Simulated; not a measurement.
# SmTaO3: what a guessed cell relaxes into

Aim: relax a trial structure of SmTaO3 and see where it ends.

Computed with an electronic-structure code (DFT PBE, scalar-relativistic, plane waves, PAW; 4f electrons in the core of a trivalent norm-conserving potential, unless a step's input says otherwise).

## (1) The starting structure

Symmetry: P4/mmm, No. 123, tetragonal system. Conventional cell: a = 4.099 Å, b = 4.099 Å, c = 4.438 Å, α = 90.00°, β = 90.00°, γ = 90.00°. Sm (site symmetry 4/mmm) is surrounded by 12 O at 2.90 to 3.02 Å. Ta (site symmetry 4/mmm) is surrounded by 6 O at 2.05 to 2.22 Å. O (site symmetry mmm) has 2 Ta at 2.05 Å and 4 Sm at 3.02 Å in its first shell of neighbours. O (site symmetry 4/mmm) has 2 Ta at 2.22 Å and 4 Sm at 2.90 Å in its first shell of neighbours.

Structure file:

```
CELL_PARAMETERS angstrom
4.09916 0.00000 0.00000
0.00000 4.09916 0.00000
0.00000 0.00000 4.43830
ATOMIC_POSITIONS crystal
Sm 0.50000 0.50000 0.50000
Ta 0.00000 0.00000 0.00000
O 0.00000 0.50000 0.00000
O 0.50000 0.00000 0.00000
O 0.00000 0.00000 0.50000
```

Recipe of the guess: random cell by space group and Wyckoff sites (P4/mmm, No. 123). Its size is a rough estimate.

## (2) Probe: one point on a coarse mesh

Input file input.yaml:

```yaml
crystal:
  lattice:
    - [4.09916195, 0.0, 0.0]
    - [0.0, 4.09916195, 0.0]
    - [0.0, 0.0, 4.43829676]
  atoms:
    - { symbol: Sm, position: [0.5, 0.5, 0.5] }
    - { symbol: Ta, position: [0.0, 0.0, 0.0] }
    - { symbol: O, position: [0.0, 0.5, 0.0] }
    - { symbol: O, position: [0.5, 0.0, 0.0] }
    - { symbol: O, position: [0.0, 0.0, 0.5] }
basis:
  ecutwfc: 690
kpoints:
  mp_grid: { grid: [4, 4, 4] }
hamiltonian:
  xc: pbe
  pseudopotentials:
    kind: paw
    paw: { Sm: "pseudopotentials/pbe/nc/lanthanide_3plus/Sm.nc.paw" }
scf:
  occupations: { method: gaussian, width: 0.1 }
  lower_state_search: "off"
output:
  forces: true
  stress: true
  eigenvalues: true
```

The run is started by

```sh
dft run input.yaml --threads 1 --pin off --max-ram 2560MiB --backend cpu --events-out ev --progress --plain --runs-dir out
```

What it wrote, shortened:

```text
Warning: RAYON_NUM_THREADS=1 ignored (pool sized by the plan → 1); use --threads N
Sm: read from a norm-conserving record beside PAW files; such a site has no one-centre terms, and under a hybrid no exact exchange with its core (scaled_semilocal), whatever hamiltonian.pseudopotentials.frozen_core_exchange says
[...]
Pseudopotentials: kind: paw
Pseudopotential: Sm, nc, valence charge 11, recommended cutoff 680.284656 eV (normal), <dir>
Pseudopotential: Ta, paw, valence charge 13, recommended cutoff 420 eV (normal), Ta.paw
Pseudopotential: O, paw, valence charge 6, recommended cutoff 420 eV (normal), O.paw
Functional definition: PBE
[...]
Crystal: 5 atoms, lattice volume = 74.577 Å³
[...]
SCF converged after 9 iterations
Free energy (F): -12729.123441 eV
[...]
E sigma→0 (E₀):  -12729.110021 eV
Entropy (-TS):   -0.026840 eV (-5.368 meV/atom)
Fermi energy:    13.511536 eV
[...]
--- Forces (eV/Å), atoms counted from 1 ---
  atom   1  Sm     0.00000000    -0.00000000    -0.00000000
  atom   2  Ta    -0.00000000     0.00000000     0.00000000
  atom   3  O     -0.00000000    -0.00000000     0.00000000
  atom   4  O      0.00000000    -0.00000000    -0.00000000
  atom   5  O      0.00000000     0.00000000     0.00000000
[...]
--- Stress (GPa, compression-positive) ---
      -15.029745       0.000000       0.000000
        0.000000     -15.029745       0.000000
        0.000000       0.000000     -20.423244
  P = ⅓ Tr σ = -16.8276 GPa (-168.276 kbar)
--- Band table (eV; the first three rows and the last of 18) ---
[...]
```

Run time: 12 s. Hardware: 1 thread of Intel Xeon at 2.50GHz (Skylake/Cascade Lake), shared host; peak memory 0.41 GiB.

The probe gives pressure -16.8 GPa, largest force 0.00 eV/Å, gap on this mesh none (metal). A guess like this is first relaxed loosely on the coarse mesh.

## (3) Spin check on a coarse mesh

input.yaml: that of step 2 with these lines changed.

```diff
@@ -7,3 +7,3 @@
     - { symbol: Sm, position: [0.5, 0.5, 0.5] }
-    - { symbol: Ta, position: [0.0, 0.0, 0.0] }
+    - { symbol: Ta, position: [0.0, 0.0, 0.0], spin: 1.0 }
     - { symbol: O, position: [0.0, 0.5, 0.0] }
@@ -27 +27,4 @@
   eigenvalues: true
+  populations: true
+magnetization:
+  spin_polarized: true
```

The run is started by

```sh
dft run input.yaml --threads 1 --pin off --max-ram 2560MiB --backend cpu --events-out ev --progress --plain --runs-dir out
```

What it wrote, shortened:

```text
[...]
SCF converged after 18 iterations
Magnetization: 0.3091 μB (21.1545 up, 20.8455 down)
Absolute magnetization: 0.3151 μB (∫|ρ↑−ρ↓|, with the PAW one-centre terms)
Spin contamination: 0.0006 ħ² per cell (⟨S²⟩ above its minimum at these occupations)
[...]
        0.000000     -14.871300       0.000000
        0.000000       0.000000     -20.686406
  P = ⅓ Tr σ = -16.8097 GPa (-168.097 kbar)
--- Band table (eV; the first three rows and the last of 36) ---
[... band rows left out ...]
[...]
--- Löwdin populations: 5 sites ---
  site symbol       q [e]    m [muB]
     0     Sm     10.0164     0.1081
     1     Ta     11.7512     0.1858
     2      O      6.6794     0.0064
     3      O      6.6794     0.0064
     4      O      6.7158    -0.0021
  spilling = 0.003760 (of n_electrons = 42.000000)
```

Wall time 34 s (1 thread of Intel Xeon at 2.50GHz (Skylake/Cascade Lake), shared host); peak memory 0.47 GiB.

By site:

```tsv
atom	moment in the atom's sphere (μB)	Löwdin electrons
Sm1	0.05	10.02
Ta2	0.08	11.75
O3	0.01	6.68
O4	0.01	6.68
O5	0.00	6.72
```

The Löwdin counts miss 0.16 of the 42 electrons, which the atomic orbitals do not span, so they are no charges.

The same cell is solved with trial moments on Ta. The largest site moment that stays is 0.08 μB and the cell's total 0.31 μB. The workflow keeps spin only above 0.25 μB on a site, so the next run goes without spin, although a moment survived, so a magnetic state may lie a little lower.

[end of part 1 of 3]
